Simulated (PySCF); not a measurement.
**C4H9FOS: a tour of settings**

Which settings matter for C4H9FOS (`C[C@@H](F)C[S@](C)=O`)?

Computed with PySCF 2.14.0, with density-fitted response routines of our own, on a single molecule, in the gas phase or a continuum. Atoms are numbered from 0 throughout.

**1. The molecule as given**

16 atoms, charge 0, multiplicity 1; geometry from: GFN2-xTB.

Bonds of the start (Å): C0–C1 1.52, C1–F2 1.39, C1–C3 1.52, C3–S4 1.87, S4–C5 1.84, S4–O6 1.46, C0–H7 1.09, C0–H8 1.09, C0–H9 1.09, C1–H10 1.10, C3–H11 1.09, C3–H12 1.09, C5–H13 1.08, C5–H14 1.08, C5–H15 1.09.

**2. Shielding tensors: CAM-B3LYP/pcseg-1**

The job: settings as JSON, then the geometry in Å.

```
{"job": {"kind": "nmr", "xc": "CAM-B3LYP", "basis": "pcseg-1", "pop": true, "grid": 1, "scf": {"aux": "def2-universal-jkfit"}}, "charge": 0, "multiplicity": 1}
C     -2.352149    -0.254120     0.203895
C     -0.845777    -0.275661     0.000277
F     -0.567326     0.237535    -1.259908
C     -0.090383     0.532326     1.038409
S      1.590652    -0.215721     1.391346
C      2.391467     0.333240    -0.175845
O      1.389904    -1.659381     1.259549
H     -2.713876     0.771697     0.217442
H     -2.837639    -0.785990    -0.610481
H     -2.603894    -0.739401     1.141682
H     -0.467839    -1.308835    -0.001381
H      0.054908     1.561122     0.720229
H     -0.620240     0.511760     1.988758
H      2.486025     1.412634    -0.149303
H      1.804775     0.013887    -1.028656
H      3.373793    -0.126149    -0.212456
```

With the program's defaults for keys left out, this is: GIAO CAM-B3LYP/pcseg-1 NMR shielding, non-relativistic, gas phase.

Launch:

```console
> OMP_NUM_THREADS=1 python probes_run.py task.json out
```

One launch serves the whole session: the jobs run in the order shown.

Output:

```text
final grid: 59768 points
cycle   1  E = -730.6617341979  dE =  1.097e+00  |g| = 9.320e-01  |ddm| = 3.913e+00
cycle   2  E = -730.3366564368  dE =  3.251e-01  |g| = 1.613e+00  |ddm| = 2.723e+00
cycle   3  E = -730.8342112327  dE = -4.976e-01  |g| = 1.536e-01  |ddm| = 1.935e+00
cycle   4  E = -730.8380587049  dE = -3.847e-03  |g| = 7.483e-02  |ddm| = 1.933e-01
cycle   5  E = -730.8390649352  dE = -1.006e-03  |g| = 1.415e-02  |ddm| = 6.645e-02
cycle   6  E = -730.8391004058  dE = -3.547e-05  |g| = 4.207e-03  |ddm| = 1.555e-02
cycle   7  E = -730.8391048608  dE = -4.455e-06  |g| = 6.507e-04  |ddm| = 4.867e-03
cycle   8  E = -730.8391050319  dE = -1.710e-07  |g| = 2.789e-04  |ddm| = 2.038e-03
cycle   9  E = -730.8391050573  dE = -2.547e-08  |g| = 7.690e-05  |ddm| = 5.038e-04
cycle  10  E = -730.8391050603  dE = -2.904e-09  |g| = 1.802e-05  |ddm| = 2.643e-04
cycle  11  E = -730.8391050604  dE = -1.778e-10  |g| = 6.196e-06  |ddm| = 7.018e-05
converged SCF energy = -730.8391050604

GIAO shielding tensors (ppm)
atom      isotropic    diamagn.    paramagn.     s11        s22        s33       span
  0 C      170.601     246.776     -76.175    146.871    170.865    194.066     47.195
  1 C      113.603     243.652    -130.049     65.720     89.909    185.180    119.460
  2 F      380.459     478.120     -97.661    341.593    386.756    413.028     71.436
  3 C      130.288     257.027    -126.739    106.527    126.722    157.616     51.088
  4 S      204.149    1053.634    -849.485     43.719    128.882    439.846    396.127
  5 C      151.258     255.688    -104.430    115.506    144.361    193.907     78.401
  6 O      299.826     396.278     -96.452     93.517    318.834    487.128    393.611
  7 H       30.123      29.593       0.530     26.392     28.889     35.087      8.695
  8 H       29.887      28.703       1.184     25.774     27.532     36.355     10.581
  9 H       30.966      29.243       1.723     26.863     28.814     37.222     10.359
 10 H       25.860      31.349      -5.489     22.299     25.983     29.298      6.999
 11 H       29.531      33.665      -4.133     27.235     28.838     32.520      5.286
 12 H       29.445      32.686      -3.241     24.418     30.270     33.647      9.229
 13 H       30.350      31.363      -1.012     26.351     28.382     36.318      9.967
 14 H       28.735      33.354      -4.619     23.968     30.761     31.475      7.507
 15 H       29.528      29.052       0.476     26.577     27.204     34.803      8.226
```

Run time: 14 s. Hardware: 1 thread of Arm Neoverse V2, shared host; peak memory 0.72 GiB.

The references, computed at this level on geometries of the same kind, shield at (ppm): ¹H TMS 31.91, ¹³C TMS 195.7, ¹⁹F CFCl3 195.4, ¹⁷O H2O 343.2. Their shielding less the atom's gives the shift. The references are single molecules in the gas phase, so shifts against H2O, NH3, PH3, H3PO4 or CFCl3 are not on the usual liquid scales and can be off by tens of ppm. Atoms listed in one row are averaged.

| atoms | environment | σ (ppm) | δ (ppm) |
| --- | --- | --- | --- |
| C1 | sp3 CH bonded to F | 113.6 | 82.1 |
| C3 | sp3 CH2 bonded to S | 130.3 | 65.4 |
| C5 | methyl carbon bonded to S | 151.3 | 44.4 |
| C0 | methyl carbon | 170.6 | 25.1 |
| H10 | hydrogen on an sp3 CH bonded to F | 25.86 | 6.05 |
| H12 | hydrogen on an sp3 CH2 bonded to S | 29.44 | 2.46 |
| H11 | hydrogen on an sp3 CH2 bonded to S | 29.53 | 2.37 |
| H13, H14, H15 | hydrogen on a methyl carbon bonded to S | 29.54 | 2.37 |
| H7, H8, H9 | hydrogen on a methyl carbon | 30.33 | 1.58 |
| F2 | fluorine on an sp3 carbon | 380.5 | -185.1 |
| S4 | sulfoxide sulfur | 204 | – |
| O6 | S=O oxygen | 299.8 | 43.3 |

The run also stored atomic charges by several schemes (e):

| atoms | Mulliken | IAO | Hirshfeld | ESP fit |
| --- | --- | --- | --- | --- |
| C0 | -0.17 | -0.41 | -0.12 | -0.62 |
| C1 | 0.11 | 0.18 | 0.07 | 0.72 |
| F2 | -0.35 | -0.35 | -0.12 | -0.35 |
| C3 | -0.31 | -0.41 | -0.09 | -0.44 |
| S4 | 0.55 | 1.09 | 0.34 | 0.29 |
| C5 | -0.35 | -0.56 | -0.13 | -0.44 |
| O6 | -0.55 | -0.92 | -0.37 | -0.44 |

Mayer bond orders: C0–C1 1.07, C1–F2 0.85, C1–C3 0.98, C3–S4 0.88, S4–C5 0.89, S4–O6 1.60.

**3. NMR shieldings: PBE0/pcseg-1 in water**

The job, as its differences from that of step 2:

```diff
@@ -1,2 +1,2 @@
-{"job": {"kind": "nmr", "xc": "CAM-B3LYP", "basis": "pcseg-1", "pop": true, "grid": 1, "scf": {"aux": "def2-universal-jkfit"}}, "charge": 0, "multiplicity": 1}
+{"job": {"kind": "nmr", "xc": "PBE0", "basis": "pcseg-1", "solvent": "water", "pop": false, "scf": {"guess": "vsap"}}, "charge": 0, "multiplicity": 1}
 C     -2.352149    -0.254120     0.203895
```

Method: GIAO PBE0/pcseg-1 NMR shielding, non-relativistic, IEF-PCM water.

Output:

```text
final grid: 127744 points
cycle   1  E = -728.4379692114  dE =  4.873e-01  |g| = 2.707e+00  |ddm| = 5.610e+00
cycle   2  E = -726.8102497937  dE =  1.628e+00  |g| = 4.008e+00  |ddm| = 6.341e+00
cycle   3  E = -730.3930667210  dE = -3.583e+00  |g| = 6.338e-01  |ddm| = 3.913e+00
cycle   4  E = -730.4435229936  dE = -5.046e-02  |g| = 4.086e-01  |ddm| = 8.629e-01
cycle   5  E = -730.4718319320  dE = -2.831e-02  |g| = 8.408e-02  |ddm| = 3.656e-01
cycle   6  E = -730.4732684651  dE = -1.437e-03  |g| = 1.924e-02  |ddm| = 9.594e-02
cycle   7  E = -730.4733295264  dE = -6.106e-05  |g| = 9.011e-03  |ddm| = 3.161e-02
cycle   8  E = -730.4733467975  dE = -1.727e-05  |g| = 7.858e-04  |ddm| = 1.116e-02
cycle   9  E = -730.4733469312  dE = -1.338e-07  |g| = 3.553e-04  |ddm| = 1.222e-03
cycle  10  E = -730.4733469628  dE = -3.159e-08  |g| = 5.916e-05  |ddm| = 3.905e-04
cycle  11  E = -730.4733469638  dE = -9.911e-10  |g| = 2.133e-05  |ddm| = 1.239e-04
converged SCF energy = -730.4733469638

GIAO shielding tensors (ppm)
atom      isotropic    diamagn.    paramagn.     s11        s22        s33       span
  0 C      172.640     247.416     -74.776    148.814    173.002    196.104     47.290
  1 C      112.626     244.484    -131.859     63.199     89.589    185.089    121.889
  2 F      380.818     478.408     -97.589    341.913    389.280    411.262     69.348
  3 C      132.853     257.241    -124.387    108.198    129.962    160.400     52.201
  4 S      206.465    1053.596    -847.132     50.488    134.280    434.626    384.137
  5 C      153.033     256.961    -103.929    116.842    146.251    196.006     79.164
  6 O      316.820     397.287     -80.466    129.132    334.120    487.208    358.076
  7 H       29.933      29.317       0.616     26.066     28.584     35.150      9.083
  8 H       29.877      28.678       1.199     25.654     27.479     36.497     10.842
  9 H       30.712      28.887       1.825     26.398     28.469     37.267     10.869
 10 H       26.028      31.486      -5.458     22.427     26.202     29.455      7.028
 11 H       29.023      32.882      -3.859     26.468     28.162     32.440      5.972
 12 H       28.868      32.100      -3.232     23.583     29.652     33.369      9.786
 13 H       29.806      30.754      -0.947     25.669     27.647     36.103     10.433
 14 H       28.860      33.307      -4.447     24.061     30.782     31.737      7.675
 15 H       29.236      28.846       0.390     26.081     26.816     34.811      8.731
```

It took 14 s on 1 thread of Arm Neoverse V2, shared host; peak memory 0.93 GiB.

In short: σ C1 112.6, C3 132.9, C5 153.0, C0 172.6, H10 26.03, H12 28.87 ppm.

**4. Indirect couplings: B97-D/STO-3G**

The job, as its differences from that of step 3:

```diff
@@ -1,2 +1,2 @@
-{"job": {"kind": "nmr", "xc": "PBE0", "basis": "pcseg-1", "solvent": "water", "pop": false, "scf": {"guess": "vsap"}}, "charge": 0, "multiplicity": 1}
+{"job": {"kind": "j", "xc": "B97-D", "basis": "STO-3G", "scf": {"aux": "def2-qzvpp-jkfit"}}, "charge": 0, "multiplicity": 1}
 C     -2.352149    -0.254120     0.203895
```

Level: B97-D/STO-3G indirect spin-spin coupling, non-relativistic, gas phase.

Output:

```text
final grid: 127744 points
cycle   1  E = -721.7926113613  dE =  9.035e-01  |g| = 7.755e-01  |ddm| = 5.028e+00
cycle   2  E = -717.1838496553  dE =  4.609e+00  |g| = 3.086e+00  |ddm| = 6.658e+00
cycle   3  E = -721.9536137865  dE = -4.770e+00  |g| = 5.566e-01  |ddm| = 6.119e+00
cycle   4  E = -722.0601373777  dE = -1.065e-01  |g| = 1.256e-01  |ddm| = 8.053e-01
cycle   5  E = -722.0622054518  dE = -2.068e-03  |g| = 9.681e-02  |ddm| = 9.000e-02
cycle   6  E = -722.0639613269  dE = -1.756e-03  |g| = 6.748e-02  |ddm| = 6.465e-02
cycle   7  E = -722.0652306922  dE = -1.269e-03  |g| = 3.035e-02  |ddm| = 7.087e-02
cycle   8  E = -722.0655129830  dE = -2.823e-04  |g| = 8.364e-03  |ddm| = 4.094e-02
cycle   9  E = -722.0655339769  dE = -2.099e-05  |g| = 2.474e-03  |ddm| = 1.136e-02
cycle  10  E = -722.0655358945  dE = -1.918e-06  |g| = 7.889e-04  |ddm| = 3.295e-03
cycle  11  E = -722.0655361040  dE = -2.095e-07  |g| = 1.486e-04  |ddm| = 1.169e-03
cycle  12  E = -722.0655361110  dE = -7.020e-09  |g| = 2.734e-05  |ddm| = 2.184e-04
cycle  13  E = -722.0655361112  dE = -2.158e-10  |g| = 8.067e-06  |ddm| = 4.193e-05
converged SCF energy = -722.0655361112

Indirect spin-spin couplings (Hz)
  i      j    bonds     total        FC       PSO       DSO        SD
  0 C    1 C    1     25.552    26.067    -0.780     0.264         -
  0 C    2 F    2      9.233     7.842     0.701     0.056     0.635
  0 C    3 C    2     -0.757    -0.731    -0.059     0.032         -
  0 C    4 S    3     -0.272    -0.255    -0.004    -0.012         -
  0 C    7 H    1     98.485    97.768    -0.117     0.834         -
  0 C    8 H    1     97.095    96.391    -0.109     0.813         -
  0 C    9 H    1     95.917    95.251    -0.148     0.815         -
  0 C   10 H    2     -2.073    -1.990    -0.050    -0.033         -
  0 C   11 H    3      0.130     0.236     0.010    -0.116         -
  0 C   12 H    3      1.554     1.376    -0.032     0.209         -
  0 C   13 H    5     -0.163     0.004     0.038    -0.205         -
  1 C    2 F    1   -215.459  -213.439    -9.920     1.355     6.545
  1 C    3 C    1     28.551    29.533    -1.307     0.325         -
  1 C    4 S    2      0.678     0.629     0.032     0.018         -
  1 C    5 C    3      0.225     0.188     0.010     0.027         -
  1 C    6 O    3     -0.335    -0.449     0.154    -0.041         -
  1 C    7 H    2     -5.088    -5.087    -0.043     0.041         -
  1 C    8 H    2     -4.582    -4.596    -0.021     0.034         -
  1 C    9 H    2     -3.386    -3.490     0.045     0.060         -
  1 C   10 H    1    104.094   102.787    -0.274     1.582         -
  1 C   11 H    2     -4.486    -4.467    -0.125     0.106         -
  1 C   12 H    2     -2.818    -2.858    -0.105     0.145         -
  1 C   14 H    4      0.150    -0.116    -0.072     0.338         -
  1 C   15 H    4     -0.331    -0.141     0.042    -0.231         -
  2 F    3 C    2      8.586     7.812     0.120     0.187     0.467
  2 F    4 S    3     -0.058     0.185    -0.122    -0.000    -0.122
  2 F    5 C    4      1.714     1.595    -0.064     0.177     0.006
  2 F    7 H    3      0.411    -1.460     2.293     0.025    -0.447
  2 F    8 H    3      0.044    -1.768     2.104     0.226    -0.517
  2 F    9 H    3      1.166     0.773     2.469    -1.735    -0.341
  2 F   10 H    2     30.281    22.545    10.495     0.214    -2.972
  2 F   11 H    3     -0.610    -2.400     1.386     0.896    -0.492
  2 F   12 H    3     -0.070    -0.728     2.475    -1.491    -0.327
  2 F   13 H    5     -0.502    -0.190    -0.555     0.207     0.037
  2 F   14 H    5     -2.286    -2.657    -2.152     2.146     0.377
  2 F   15 H    5     -0.780    -0.087    -0.042    -0.669     0.018
  3 C    4 S    1    -19.169   -19.035    -0.193     0.058         -
  3 C    5 C    2     -1.314    -1.354     0.002     0.037         -
  3 C    6 O    2     -0.389    -0.574     0.180     0.006         -
  3 C    7 H    3      0.871     0.766    -0.042     0.148         -
  3 C    8 H    3      3.609     3.914     0.065    -0.370         -
  3 C    9 H    3      0.381     0.337    -0.055     0.100         -
  3 C   10 H    2     -2.742    -2.923     0.021     0.160         -
  3 C   11 H    1    103.553   102.779    -0.491     1.265         -
  3 C   12 H    1    102.800   102.015    -0.441     1.226         -
  3 C   13 H    3      0.029    -0.123     0.011     0.141         -
  3 C   14 H    3      1.807     1.595    -0.005     0.217         -
  3 C   15 H    3      2.980     3.297     0.082    -0.399         -
  4 S    5 C    1    -20.210   -20.064    -0.195     0.049         -
  4 S    8 H    4     -0.202    -0.117    -0.012    -0.073         -
  4 S   10 H    3     -0.863    -0.746    -0.191     0.073         -
  4 S   11 H    2      2.182     2.101     0.058     0.023         -
  4 S   12 H    2      3.446     3.416     0.004     0.026         -
  4 S   13 H    2      2.406     2.356     0.048     0.002         -
  4 S   14 H    2      2.232     2.298    -0.074     0.007         -
  4 S   15 H    2      2.552     2.540     0.012    -0.001         -
  5 C    6 O    2     -0.492    -0.674     0.162     0.019         -
  5 C    8 H    5     -0.191    -0.034     0.045    -0.202         -
  5 C    9 H    5     -0.155     0.015     0.056    -0.226         -
  5 C   10 H    4     -0.233    -0.323     0.004     0.086         -
  5 C   11 H    3      0.264     0.027    -0.003     0.241         -
  5 C   12 H    3      3.159     3.496     0.080    -0.417         -
  5 C   13 H    1    100.838   100.276    -0.351     0.913         -
  5 C   14 H    1    102.448   101.814    -0.357     0.991         -
  5 C   15 H    1    103.047   102.459    -0.299     0.887         -
  6 O   10 H    4      0.360     0.649     0.106    -0.395         -
  6 O   11 H    3      0.945     0.716    -0.073     0.301         -
  6 O   12 H    3     -0.046     0.124    -0.244     0.074         -
  6 O   13 H    3      1.043     0.746    -0.032     0.330         -
  6 O   14 H    3      0.149     0.277    -0.106    -0.022         -
  6 O   15 H    3      0.014     0.212    -0.225     0.027         -
  7 H    8 H    2    -13.786   -12.076     0.598    -2.308         -
  7 H    9 H    2    -14.285   -12.491     0.589    -2.383         -
  7 H   10 H    3      8.068    10.012     0.553    -2.497         -
  7 H   11 H    4      0.467    -0.098    -0.159     0.724         -
  7 H   12 H    4      0.382    -0.159    -0.139     0.680         -
  7 H   13 H    6     -0.346     0.001     0.097    -0.443         -
  7 H   14 H    6     -0.521    -0.016     0.137    -0.643         -
  7 H   15 H    6     -0.859    -0.014     0.192    -1.036         -
  8 H    9 H    2    -14.766   -12.968     0.601    -2.399         -
  8 H   10 H    3      1.743     1.715     0.021     0.007         -
  8 H   11 H    4     -1.259    -0.097     0.318    -1.480         -
  8 H   12 H    4     -1.329    -0.251     0.341    -1.420         -
  8 H   13 H    6     -0.730     0.000     0.168    -0.898         -
  8 H   14 H    6     -0.358     0.032     0.099    -0.489         -
  8 H   15 H    6     -0.734     0.031     0.166    -0.931         -
  9 H   10 H    3      1.429     1.293    -0.009     0.145         -
  9 H   11 H    4     -0.862    -0.007     0.231    -1.085         -
  9 H   12 H    4      1.371     0.007    -0.343     1.706         -
  9 H   13 H    6     -0.728    -0.001     0.183    -0.910         -
  9 H   14 H    6     -0.621    -0.013     0.186    -0.795         -
  9 H   15 H    6     -0.848    -0.013     0.181    -1.016         -
 10 H   11 H    3      5.961     7.635     0.473    -2.146         -
 10 H   12 H    3      0.457     0.915     0.224    -0.682         -
 10 H   13 H    5     -0.827    -0.008     0.150    -0.968         -
 10 H   14 H    5      1.588     0.226    -0.292     1.654         -
 10 H   15 H    5     -0.352     0.157     0.074    -0.584         -
 11 H   12 H    2    -13.389   -12.349     0.488    -1.529         -
 11 H   13 H    4      1.932     0.261    -0.291     1.962         -
 11 H   14 H    4      0.391    -0.160    -0.106     0.657         -
 11 H   15 H    4     -1.351    -0.287     0.231    -1.295         -
 12 H   13 H    4     -1.228    -0.299     0.186    -1.116         -
 12 H   14 H    4     -1.734    -0.487     0.272    -1.519         -
 12 H   15 H    4     -1.001     0.650     0.288    -1.939         -
 13 H   14 H    2    -12.602   -11.103     0.573    -2.072         -
 13 H   15 H    2    -13.783   -12.124     0.637    -2.296         -
 14 H   15 H    2    -13.130   -11.684     0.587    -2.033         -
```

Run time: 6.5 s. Hardware: 1 thread of Arm Neoverse V2, shared host; peak memory 0.37 GiB.

This basis has no tight s functions, so the Fermi-contact terms are rough.

Couplings of 1 Hz or more, nine at most for each number of bonds, with means over like pairs (isotopes 13C, 19F, 1H, 17O, 33S):

| pair | bonds | J (Hz) | Fermi contact (Hz) | dihedral (°) |
| --- | --- | --- | --- | --- |
| C1–F2 | 1 | -215.5 | -213.4 | – |
| C1–H10 | 1 | 104.1 | 102.8 | – |
| C3–H11 | 1 | 103.6 | 102.8 | – |
| C3–H12 | 1 | 102.8 | 102.0 | – |
| C5–H13 | 1 | 102.1 | 101.5 | – |
| C0–H7 | 1 | 97.2 | 96.5 | – |
| C1–C3 | 1 | 28.6 | 29.5 | – |
| C0–C1 | 1 | 25.6 | 26.1 | – |
| S4–C5 | 1 | -20.2 | -20.1 | – |
| F2–H10 | 2 | 30.3 | 22.5 | – |
| H7–H8 | 2 | -14.3 | -12.5 | – |
| H11–H12 | 2 | -13.4 | -12.3 | – |
| H13–H14 | 2 | -13.2 | -11.6 | – |
| C0–F2 | 2 | 9.2 | 7.8 | – |
| F2–C3 | 2 | 8.6 | 7.8 | – |
| C1–H11 | 2 | -4.5 | -4.5 | – |
| C1–H7 | 2 | -4.4 | -4.4 | – |
| S4–H12 | 2 | 3.4 | 3.4 | – |
| H10–H11 | 3 | 6.0 | 7.6 | 145 |
| H7–H10 | 3 | 3.7 | 4.3 | – |
| C5–H12 | 3 | 3.2 | 3.5 | -166 |
| C3–H7 | 3 | 1.6 | 1.7 | – |
| C3–H13 | 3 | 1.6 | 1.6 | – |
| C0–H12 | 3 | 1.6 | 1.4 | 32 |
| F2–C5 | 4 | 1.7 | 1.6 | – |
| H12–H13 | 4 | -1.3 | 0.0 | – |

The spin-dipole term was solved for some atoms only; pairs without it lack that part.

The response was solved for the nuclei of C, F, H alone, so couplings that need other nuclei can be missing.

Quadrupole couplings from the field gradients of the same density:

| atom | isotope | eQq/h (MHz) | η |
| --- | --- | --- | --- |
| S4 | 33S | 28.0 | 0.32 |
| O6 | 17O | -14.3 | 0.25 |

Joined with the shifts from before (CAM-B3LYP/pcseg-1, unscaled), the couplings predict the line list below for 400 MHz.

¹H NMR δ 6.05 (m, 1H), 2.46 (m, 1H), 2.37 (m, 1H), 2.37 (dd, J = 1.3, 1.2 Hz, 3H), 1.58 (d, J = 3.7 Hz, 3H).

**5. TDDFT and polarisability: OLYP/def2-SVPD**

The job, as its differences from that of step 4:

```diff
@@ -1,2 +1,2 @@
-{"job": {"kind": "j", "xc": "B97-D", "basis": "STO-3G", "scf": {"aux": "def2-qzvpp-jkfit"}}, "charge": 0, "multiplicity": 1}
+{"job": {"kind": "uv", "xc": "OLYP", "basis": "def2-SVPD", "nstates": 1, "ntriplets": 0, "tda": true, "grid": 4, "scf": {"aux": "def2-universal-jkfit"}}, "charge": 0, "multiplicity": 1}
 C     -2.352149    -0.254120     0.203895
```

Method: TDA OLYP/def2-SVPD, vertical, gas phase, core orbitals frozen in the response.

Output:

```text
final grid: 341592 points
cycle   1  E = -730.3760256485  dE =  7.655e-01  |g| = 1.050e+00  |ddm| = 5.562e+00
cycle   2  E = -727.8189366128  dE =  2.557e+00  |g| = 3.274e+00  |ddm| = 7.306e+00
cycle   3  E = -730.5157708888  dE = -2.697e+00  |g| = 5.994e-01  |ddm| = 7.007e+00
cycle   4  E = -730.5932361367  dE = -7.747e-02  |g| = 2.629e-01  |ddm| = 1.127e+00
cycle   5  E = -730.6074649159  dE = -1.423e-02  |g| = 6.761e-02  |ddm| = 3.953e-01
cycle   6  E = -730.6084272730  dE = -9.624e-04  |g| = 2.444e-02  |ddm| = 1.273e-01
cycle   7  E = -730.6085459248  dE = -1.187e-04  |g| = 8.746e-03  |ddm| = 3.054e-02
cycle   8  E = -730.6085624125  dE = -1.649e-05  |g| = 3.104e-03  |ddm| = 1.525e-02
cycle   9  E = -730.6085643260  dE = -1.913e-06  |g| = 8.364e-04  |ddm| = 3.633e-03
cycle  10  E = -730.6085644766  dE = -1.506e-07  |g| = 2.629e-04  |ddm| = 1.790e-03
cycle  11  E = -730.6085644928  dE = -1.618e-08  |g| = 1.058e-04  |ddm| = 6.300e-04
cycle  12  E = -730.6085644956  dE = -2.879e-09  |g| = 2.057e-05  |ddm| = 1.781e-04
cycle  13  E = -730.6085644957  dE = -4.502e-11  |g| = 1.685e-05  |ddm| = 5.367e-05
converged SCF energy = -730.6085644957

Static polarisability (au): isotropic 78.610, principal 69.195 75.423 91.212

Singlet excitations
state   eV       nm        f      main configurations
  1   5.1231    242.0   0.00545   H->L 0.80, H->L+1 0.17
```

Wall time 51 s (1 thread of Arm Neoverse V2, shared host); peak memory 0.72 GiB.

The orbitals next to the gap, with their largest atomic shares:

| orbital | eV | atoms |
| --- | --- | --- |
| HOMO−3 | -8.05 | F2 41 %, C3 13 %, C1 13 % |
| HOMO−2 | -7.76 | F2 40 %, C1 20 %, H10 12 % |
| HOMO−1 | -6.51 | O6 62 %, S4 12 %, C3 10 % |
| HOMO | -5.45 | O6 50 %, S4 28 %, C5 8 % |
| LUMO | -0.42 | S4 35 %, C0 10 %, H12 10 % |
| LUMO+1 | -0.33 | S4 42 %, C5 13 %, C3 9 % |
| LUMO+2 | -0.22 | S4 57 %, O6 10 %, C5 6 % |

With each of the 1 states as a Gaussian band of 0.4 eV half-width at 1/e, the curve within the window shown has maxima at 242 nm (ε 220) L/(mol cm). Beyond the last state computed it falls off for lack of states. The curve at chosen wavelengths:

| nm | ε (L/mol/cm) |
| --- | --- |
| 229 | 126 |
| 231 | 148 |
| 233 | 169 |
| 234 | 179 |
| 236 | 196 |
| 238 | 209 |
| 240 | 217 |
| 242 | 221 |
| 243 | 220 |
| 245 | 217 |
| 247 | 208 |
| 249 | 196 |
| 251 | 182 |
| 252 | 174 |
| 254 | 156 |
| 256 | 139 |
| 258 | 121 |
| 260 | 104 |
| 261 | 96 |
| 263 | 80 |
| 265 | 67 |
| 267 | 55 |
| 269 | 44 |
| 270 | 39 |
| 272 | 31 |
| 274 | 25 |

Further results of this job:

| property | computed |
| --- | --- |
| dipole moment (D) | 2.76 |
| polarisability (Å³) | 11.65 |
| HOMO–LUMO gap (eV) | 5.03 |
| −ε(HOMO) (eV) | 5.45 |

(Continued in part 2 of 2.)
